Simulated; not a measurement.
# TiSn3O8: the cell at several levels of theory, part 3 of 3

The system is TiSn3O8 built on the tetragonal host prototype, a generated structure that needn't be the ground state.

Plane waves. The steps go on from the part before.

## Step 4: Relaxation with PBEsol

It starts from the cell of step 2.

Input file input.yaml:

```yaml
crystal:
  lattice:
    - [3.3369738571, 0.0, 0.0]
    - [0.0, 7.5351731947, 0.0]
    - [0.0, 0.0, 5.5861731704]
  atoms:
    - { symbol: Sn, position: [0.5, 0.247877212, 0.4712982596] }
    - { symbol: Ti, position: [0.0, 0.0, 0.0250913966] }
    - { symbol: O, position: [0.5, 0.0, 0.3244469737] }
    - { symbol: O, position: [0.0, 0.2429785255, 0.1699289582] }
    - { symbol: O, position: [0.0, 0.2394004422, 0.6695747387] }
    - { symbol: O, position: [0.5, 0.0, 0.8747985553] }
    - { symbol: Sn, position: [0.5, 0.752122788, 0.4712982596] }
    - { symbol: Sn, position: [0.0, 0.5, 0.0184942658] }
    - { symbol: O, position: [0.5, 0.5, 0.3141628098] }
    - { symbol: O, position: [0.0, 0.7570214745, 0.1699289582] }
    - { symbol: O, position: [0.0, 0.7605995578, 0.6695747387] }
    - { symbol: O, position: [0.5, 0.5, 0.8214020855] }
kpoints:
  mp_grid: { grid: [8, 4, 4] }
hamiltonian:
  xc: pbesol
scf:
  occupations: { method: fermi_dirac, width: 0.02 }
relax:
  f_tol: 0.005
  cell: {}
```

The program printed:

```text
Engine: dft, x86_64-unknown-linux-gnu
Pseudopotentials: kind: paw
Pseudopotential: Sn, paw, valence charge 14, recommended cutoff 420 eV (normal), Sn.paw
Pseudopotential: Ti, paw, valence charge 12, recommended cutoff 420 eV (normal), Ti.paw
Pseudopotential: O, paw, valence charge 6, recommended cutoff 420 eV (normal), O.paw
Functional definition: PBEsol
  exchange = pbesol_x
  correlation = pbesol_c
Crystal: 12 atoms, lattice volume = 140.463 Å³
Basis set: ecut = 420 eV, 2757 PW (Γ), exchange–correlation on 48×108×80 points (8 copies of the dense FFT grid, shifted against one another)
Bands: 63, of which v1, the nominal top of the filled ones, is band 51 counted from 1 (50 counted from 0)
Symmetry: 4 space group operations
Space group: Pmm2 (ITA 25), of the structure as read, at distance tolerance 5.2e-5 Å
k-points: 45 of 128 (time reversal used)
Non-local potential: Sn, projectors of the file, l = 0: 2, l = 1: 2, l = 2: 2, l = 3: 2
Non-local potential: Ti, projectors of the file, l = 0: 3, l = 1: 2, l = 2: 3, l = 3: 1
Non-local potential: O, projectors of the file, l = 0: 2, l = 1: 2, l = 2: 1
PAW form: soft (Blöchl's): semilocal exchange-correlation on the pseudo side does not see the compensation charge
PAW frozen core: Sn, regenerated for the run's functional, and the local potential with it (the file was generated under x = pbe(κ = 0.804, μ = 0.2195149727645171), c = pbe(β = 0.06672455060314922))
PAW frozen core: Ti, regenerated for the run's functional, and the local potential with it (the file was generated under x = pbe(κ = 0.804, μ = 0.2195149727645171), c = pbe(β = 0.06672455060314922))
PAW frozen core: O, regenerated for the run's functional, and the local potential with it (the file was generated under x = pbe(κ = 0.804, μ = 0.2195149727645171), c = pbe(β = 0.06672455060314922))
PAW one-centre angular grid: Sn, 590 points (default); XC on 64 Gauss nodes
PAW one-centre angular grid: Ti, 590 points (default); XC on 64 Gauss nodes
PAW one-centre angular grid: O, 110 points (default); XC on 64 Gauss nodes
Initial density: superposition of atomic densities (neutral atoms: chi_scale 0, normalization atom), corrected by the library's trained network
Initial wavefunctions: pseudopotential atomic-orbital guess
Functional: x = pbesol(κ = 0.804, μ = 0.12345679012345678), c = pbesol(β = 0.046)
SCF iter   1: F=—  HF=-24812.721121 eV  |F-HF|=—  |Δ(HF+E_count)|=         —  Δρ=1.91e-2  dr2=4.46e-1  ethr=1.77e-3  ⟨swp⟩=6.4  Hψ=11194  notcnv=0  defer=13
preconditioner: auto → Resta (q_TF=auto, 2.587 Å⁻¹)  ε∞=4.6  [insulator: Δε(μ)=1.388 eV  Ē_g=16.111 eV  σ=0.020 eV  W_gap=1.00  n_scr=44 (ndim 8)  ℏωp=30.4 eV  f_vac=0.028  D(μ)=0.00/eV (n_scr^D=0)  ε∞_Penn≈4.6]
SCF iter   2: F=—  HF=-24812.632540 eV  |F-HF|=—  |Δ(HF+E_count)|=   8.86e-2  Δρ=7.66e-3  dr2=8.14e-2  ethr=4.37e-4  ⟨swp⟩=2.0  Hψ=4551  notcnv=0  defer=180
SCF iter   3: F=—  HF=-24812.619898 eV  |F-HF|=—  |Δ(HF+E_count)|=   1.26e-2  Δρ=2.80e-3  dr2=8.75e-3  ethr=7.98e-5  ⟨swp⟩=2.2  Hψ=5266  notcnv=0  defer=180
SCF iter   4: F=—  HF=-24812.618952 eV  |F-HF|=—  |Δ(HF+E_count)|=   9.46e-4  Δρ=1.15e-3  dr2=1.59e-3  ethr=8.58e-6  ⟨swp⟩=2.0  Hψ=4184  notcnv=0  defer=180
SCF iter   5: F=—  HF=-24812.618594 eV  |F-HF|=—  |Δ(HF+E_count)|=   3.57e-4  Δρ=4.43e-4  dr2=2.26e-4  ethr=1.56e-6  ⟨swp⟩=2.7  Hψ=4566  notcnv=0  defer=180
SCF iter   6: F=—  HF=-24812.618324 eV  |F-HF|=—  |Δ(HF+E_count)|=   2.70e-4  Δρ=1.40e-4  dr2=2.70e-5  ethr=2.22e-7  ⟨swp⟩=2.1  Hψ=3687  notcnv=0  defer=180
SCF iter   7: F=—  HF=-24812.618590 eV  |F-HF|=—  |Δ(HF+E_count)|=   2.66e-4  Δρ=6.43e-5  dr2=5.29e-6  ethr=2.65e-8  ⟨swp⟩=2.0  Hψ=3884  notcnv=0  defer=180
SCF iter   8: F=—  HF=-24812.618591 eV  |F-HF|=—  |Δ(HF+E_count)|=   1.42e-6  Δρ=2.11e-5  dr2=6.78e-7  ethr=5.19e-9  ⟨swp⟩=2.0  Hψ=3652  notcnv=0  defer=180
SCF iter   9: F=—  HF=-24812.618591 eV  |F-HF|=—  |Δ(HF+E_count)|=   3.50e-7  Δρ=9.05e-6  dr2=1.01e-7  ethr=6.65e-10  ⟨swp⟩=2.0  Hψ=3870  notcnv=0  defer=180
SCF iter  10: F=-24812.618591 eV  HF=-24812.618591 eV  |F-HF|=3.45e-8  |Δ(HF+E_count)|=   4.41e-8  Δρ=6.71e-6  dr2=5.71e-8  ethr=9.80e-11  ⟨swp⟩=5.0  Hψ=9352  notcnv=0
SCF 1 converged in 10 iterations: F = -24812.618591 eV  dr2 = 5.71e-8
relax step   1: F+E_penalty+E_count = -24812.61859139 eV  Δ(F+E_penalty+E_count) = +0.000e0 eV  max|allowed force component| = 1.642e-1 eV/Å  Δτ_max = 0.0000 Å  P = -6.290 GPa  Ω = 140.463 Å³  (10 SCF iters, dr2 threshold 1.00e-7 eV, accepted)
[... from here on, the SCF cycles and remarks between the steps are left out ...]
relax step   2: F+E_penalty+E_count = -24812.77241234 eV  Δ(F+E_penalty+E_count) = -1.538e-1 eV  max|allowed force component| = 1.851e-1 eV/Å  Δτ_max = 0.0571 Å  P = +1.075 GPa  Ω = 133.277 Å³  energy of the carried Pulay correction = +3.988e-2 eV  (8 SCF iters, dr2 threshold 1.20e-6 eV, accepted)
relax step   3: F+E_penalty+E_count = -24812.78384334 eV  Δ(F+E_penalty+E_count) = -1.143e-2 eV  max|allowed force component| = 1.661e-1 eV/Å  Δτ_max = 0.0195 Å  P = +0.554 GPa  Ω = 133.637 Å³  energy of the carried Pulay correction = +3.783e-2 eV  (6 SCF iters, dr2 threshold 1.20e-6 eV, accepted)
relax step   4: F+E_penalty+E_count = -24812.79226009 eV  Δ(F+E_penalty+E_count) = -8.417e-3 eV  max|allowed force component| = 1.312e-1 eV/Å  Δτ_max = 0.0130 Å  P = +0.280 GPa  Ω = 133.403 Å³  energy of the carried Pulay correction = +3.916e-2 eV  (6 SCF iters, dr2 threshold 1.20e-6 eV, accepted)
relax step   5: F+E_penalty+E_count = -24812.80998833 eV  Δ(F+E_penalty+E_count) = -1.773e-2 eV  max|allowed force component| = 8.261e-2 eV/Å  Δτ_max = 0.0456 Å  P = +0.127 GPa  Ω = 132.038 Å³  energy of the carried Pulay correction = +4.697e-2 eV  (8 SCF iters, dr2 threshold 1.20e-6 eV, accepted)
relax step   6: F+E_penalty+E_count = -24812.80978706 eV  Δ(F+E_penalty+E_count) = +2.013e-4 eV  max|allowed force component| = 1.008e-1 eV/Å  Δτ_max = 0.0152 Å  P = +0.393 GPa  Ω = 132.264 Å³  energy of the carried Pulay correction = +4.567e-2 eV  (7 SCF iters, dr2 threshold 6.35e-7 eV, accepted)
relax step   7: F+E_penalty+E_count = -24812.81092868 eV  Δ(F+E_penalty+E_count) = -1.142e-3 eV  max|allowed force component| = 1.407e-2 eV/Å  Δτ_max = 0.0082 Å  P = +0.015 GPa  Ω = 132.387 Å³  energy of the carried Pulay correction = +4.496e-2 eV  (6 SCF iters, dr2 threshold 1.20e-6 eV, accepted)
relax step   8: F+E_penalty+E_count = -24812.81087804 eV  Δ(F+E_penalty+E_count) = +5.064e-5 eV  max|allowed force component| = 9.931e-3 eV/Å  Δτ_max = 0.0013 Å  P = -0.024 GPa  Ω = 132.402 Å³  energy of the carried Pulay correction = +4.487e-2 eV  (6 SCF iters, dr2 threshold 1.24e-8 eV, accepted)
relax step   9: F+E_penalty+E_count = -24812.81099817 eV  Δ(F+E_penalty+E_count) = -1.201e-4 eV  max|allowed force component| = 6.156e-3 eV/Å  Δτ_max = 0.0008 Å  P = +0.015 GPa  Ω = 132.382 Å³  energy of the carried Pulay correction = +4.499e-2 eV  (6 SCF iters, dr2 threshold 6.16e-9 eV, accepted)
relax step  10: F+E_penalty+E_count = -24812.81095173 eV  Δ(F+E_penalty+E_count) = +4.644e-5 eV  max|allowed force component| = 3.005e-4 eV/Å  Δτ_max = 0.0003 Å  P = -0.002 GPa  Ω = 132.392 Å³  energy of the carried Pulay correction = +4.494e-2 eV  (6 SCF iters, dr2 threshold 2.37e-9 eV, accepted)
relax step  11: F+E_penalty+E_count = -24812.78181221 eV  Δ(F+E_penalty+E_count) = +2.914e-2 eV  max|allowed force component| = 3.529e-3 eV/Å  Δτ_max = 0.0000 Å  P = -0.380 GPa  Ω = 132.392 Å³  stress off target by 5.17e-1 GPa  SCF on the basis re-selected at this cell (its energy is not comparable with the rows above)  (8 SCF iters)
relax step  12: F+E_penalty+E_count = -24812.78579797 eV  Δ(F+E_penalty+E_count) = -3.986e-3 eV  max|allowed force component| = 1.665e-2 eV/Å  Δτ_max = 0.0089 Å  P = -0.058 GPa  Ω = 131.943 Å³  energy of the carried Pulay correction = +2.602e-3 eV  (7 SCF iters, dr2 threshold 6.67e-7 eV, accepted)
relax step  13: F+E_penalty+E_count = -24812.78647393 eV  Δ(F+E_penalty+E_count) = -6.760e-4 eV  max|allowed force component| = 3.416e-3 eV/Å  Δτ_max = 0.0034 Å  P = -0.000 GPa  Ω = 131.853 Å³  energy of the carried Pulay correction = +3.135e-3 eV  (6 SCF iters, dr2 threshold 6.66e-8 eV, accepted)
relax step  14: F+E_penalty+E_count = -24812.78347585 eV  Δ(F+E_penalty+E_count) = +2.998e-3 eV  max|allowed force component| = 3.642e-3 eV/Å  Δτ_max = 0.0000 Å  P = -0.024 GPa  Ω = 131.853 Å³  stress off target by 7.51e-2 GPa  SCF on the basis re-selected at this cell (its energy is not comparable with the rows above)  (7 SCF iters)
relax step  15: F+E_penalty+E_count = -24812.78390713 eV  Δ(F+E_penalty+E_count) = -4.313e-4 eV  max|allowed force component| = 1.640e-3 eV/Å  Δτ_max = 0.0025 Å  P = -0.003 GPa  Ω = 131.792 Å³  energy of the carried Pulay correction = +3.613e-4 eV  (7 SCF iters, dr2 threshold 1.41e-8 eV, accepted)
relax step  16: F+E_penalty+E_count = -24812.78351882 eV  Δ(F+E_penalty+E_count) = +3.883e-4 eV  max|allowed force component| = 1.671e-3 eV/Å  Δτ_max = 0.0000 Å  P = -0.005 GPa  Ω = 131.792 Å³  stress off target by 2.56e-2 GPa  SCF on the basis re-selected at this cell (its energy is not comparable with the rows above)  (6 SCF iters)
basis re-selected at this cell: Δ(F+E_penalty+E_count) = +3.883e-4 eV, ΔP = -0.002 GPa vs the last step (what re-selecting the basis moved, of the pressure what is left beyond the Pulay correction that the steps carried, after the strain that the cell walked since its last selection, with what the two solves' SCF thresholds leave and, on support functions, any second-order correction that the steps lacked; it is no measure of the basis error at this ecutwfc). This SCF's stress stands 2.56e-2 GPa from its target on what of the cell is left free (relax.cell.stress_tol is 5.00e-2 GPa) and its largest allowed force component is 1.67e-3 eV/Å (relax.f_tol is 5.00e-3 eV/Å): within both
SCF converged after 6 iterations
Free energy (F): -24812.783519 eV
Harris-Foulkes:  -24812.783519 eV  (|F-HF|=6.18e-11)
Internal energy: -24812.783519 eV  (E = F + TS)
E sigma→0 (E₀):  -24812.783519 eV
Fermi energy:    11.129754 eV
--- Per-component energies (eV) ---
  E_band       = -274.030074
  E_kinetic    = 2241.204052
  E_local      = -5189.733934  (includes V_loc(G=0)·N_el)
  E_nonlocal   = 308.596276
  E_hartree    = 2542.841610
  E_xc         = -1810.915395
  E_vxc        = -1154.870142  (∫ρ·V_xc dr)
  E_paw        = -14465.508068  (= ΣΔE_a)
  E_vpaw       = -1564.928989  (= ΣTr[D̂ρ^β])
  E_aug_tail   = 0.019555  (compensation charges beyond the density's cutoff)
  E_ewald      = -8440.563820
  E_core_change = 1.276207  (= ΣΔE_core)
  E_smearing   = -0.000000  (= −TS)
  E_closure    = -0.000000  (closes the sum)
  Σ components = -24812.783519   (vs F -24812.783519, Δ=0.00e0)
--- Forces (eV/Å), atoms counted from 1 ---
  atom   1  Sn     0.00000000    -0.00110612     0.00024964
  atom   2  Ti     0.00000000    -0.00000000     0.00167057
  atom   3  O     -0.00000000     0.00000000    -0.00061219
  atom   4  O      0.00000000    -0.00033423     0.00024032
  atom   5  O     -0.00000000     0.00086167    -0.00066511
  atom   6  O      0.00000000     0.00000000     0.00008789
  atom   7  Sn     0.00000000     0.00110612     0.00024964
  atom   8  Sn     0.00000000     0.00000000     0.00006008
  atom   9  O      0.00000000     0.00000000    -0.00108580
  atom  10  O     -0.00000000     0.00033423     0.00024032
  atom  11  O      0.00000000    -0.00086167    -0.00066511
  atom  12  O     -0.00000000    -0.00000000     0.00022821
  max |Σ_I F_I| component: 1.54e-6 eV/Å
--- Stress (GPa, compression-positive) ---
        0.015861      -0.000000       0.000000
       -0.000000      -0.025595      -0.000000
        0.000000      -0.000000      -0.005406
  P = ⅓ Tr σ = -0.0050 GPa (-0.050 kbar)
--- Band table (eV; the first three rows and the last of 45) ---
  k-point 0: bands = ["-45.8690", "-22.2561", "-22.2298", "-22.1326", "-10.6063", "-10.3577", "-10.2630", "-10.1919", "-10.0505", "-9.9479", "-9.9025", "-9.8088", "-9.8082", "-9.7983", "-9.7927", "-9.7242", "-9.7167", "-9.6330", "-9.6002", "-8.7755", "-7.0637", "-6.8903", "-6.6206", "-6.0650", "-6.0248", "-5.6642", "-5.0474", "3.2506", "3.3587", "5.0749", "5.0752", "5.8396", "5.8954", "6.8780", "6.9013", "7.0626", "7.2014", "7.3795", "7.6954", "8.3387", "8.4480", "8.6769", "8.7825", "8.8353", "8.9956", "9.1515", "9.1848", "9.5573", "9.8675", "9.8813", "10.1599", "12.0193", "13.2854", "13.3659", "14.4002", "14.7901", "15.0403", "15.6151", "16.1463", "17.6876", "18.0451", "18.1373", "19.1228"]
[... 3 lines left out ...]
--- Relaxed structure (13 steps of the walk, 13 accepted, 3 SCFs on fresh bases) ---
  F+E_penalty+E_count = -24812.78351882 eV   max|allowed force component| = 1.671e-3 eV/Å   (the final SCF, on the basis selected at the relaxed cell)
  cell:  # Å, volume = 131.7921 Å³
    - [3.3923648122205248, 2.1017871475714064e-33, 5.640825800467378e-34]
    - [4.746015657763792e-33, 7.25372664141152, -3.287218236614016e-17]
    - [9.442875819487334e-34, -2.43696725266232e-17, 5.355817553927397]
  atoms:
    - { symbol: Sn, position: [0.5, 0.24777325194860575, 0.4861513512712714] }
    - { symbol: Ti, position: [7.214358078837957e-36, -6.49287380562738e-19, 0.008513780046813276] }
    - { symbol: O, position: [0.5, -2.0601200347078404e-19, 0.3186407587398259] }
    - { symbol: O, position: [7.214358078837995e-36, 0.24339312880928451, 0.17391655736658623] }
    - { symbol: O, position: [-5.050050655186573e-35, 0.23440067530472988, 0.6853380260874739] }
    - { symbol: O, position: [0.5, -6.730629601874195e-19, 0.8576432023565714] }
    - { symbol: Sn, position: [0.5, 0.752226748051394, 0.4861513512712714] }
    - { symbol: Sn, position: [7.214358078837824e-36, 0.5, 0.008849654960163595] }
    - { symbol: O, position: [0.5, 0.5, 0.30982703261412736] }
    - { symbol: O, position: [7.214358078837866e-36, 0.7566068711907157, 0.17391655736658623] }
    - { symbol: O, position: [-5.050050655186573e-35, 0.76559932469527, 0.6853380260874739] }
    - { symbol: O, position: [0.5, 0.5, 0.8057137015318349] }
```

Run time: 1.9 min. Hardware: 1 × NVIDIA H100 80GB HBM3 with 2 threads of AMD EPYC 7R13 (Zen 3), shared host; peak host memory 1.2 GiB.

The path of the relaxation:

```csv
step,energy change (meV/atom),largest force (eV/Å),pressure (GPa),volume (Å³/atom)
1,0.0,0.1642,-6.29,11.705
2,-12.8,0.1851,1.08,11.106
3,-13.8,0.1661,0.55,11.136
4,-14.5,0.1312,0.28,11.117
5,-15.9,0.0826,0.13,11.003
6,-15.9,0.1008,0.39,11.022
7,-16.0,0.0141,0.02,11.032
8,-16.0,0.0099,-0.02,11.034
9,-16.0,0.0062,0.01,11.032
10,-16.0,0.0003,0.00,11.033
11,-13.6,0.0035,-0.38,11.033
12,-13.9,0.0167,-0.06,10.995
13,-14.0,0.0034,0.00,10.988
14,-13.7,0.0036,-0.02,10.988
15,-13.8,0.0016,0.00,10.983
16,-13.7,0.0017,-0.01,10.983
```

Steps 11, 14 solve the same cell on a plane-wave basis chosen anew, so the energy can jump there without a move.

The table lists every geometry solved, with passes on a fresh basis, whose energies don't compare exactly with the rows above.

|  | before | after | change |
| --- | --- | --- | --- |
| a (Å) | 3.337 | 3.392 | +1.66 % |
| b (Å) | 7.535 | 7.254 | -3.74 % |
| c (Å) | 5.586 | 5.356 | -4.12 % |
| volume (Å³/atom) | 11.705 | 10.983 | -6.17 % |
| shortest distance (Å) | 1.868 | 1.879 | +0.59 % |
| space group | Pmm2 | Pmm2 | same |

## Step 5: Results

What follows sums up all 3 parts.

```
 level  a (Å)  b (Å)  c (Å)  volume (Å³/atom)  space group  SCF geometries
   PBE  3.337  7.535  5.586            11.705         Pmm2              30
r2SCAN  3.371  7.289  5.400            11.057         Pmm2              11
PBEsol  3.392  7.254  5.356            10.983         Pmm2              16
```

In words: From the start to the first minimum the volume moved by +39.5 %. The volume runs from PBEsol (least) to PBE (most), a spread of 6.6 %, or 2.1 % in length if all axes shared it alike. The meshes differ: PBE 8×4×6, r2SCAN 8×4×4, PBEsol 8×4×4.
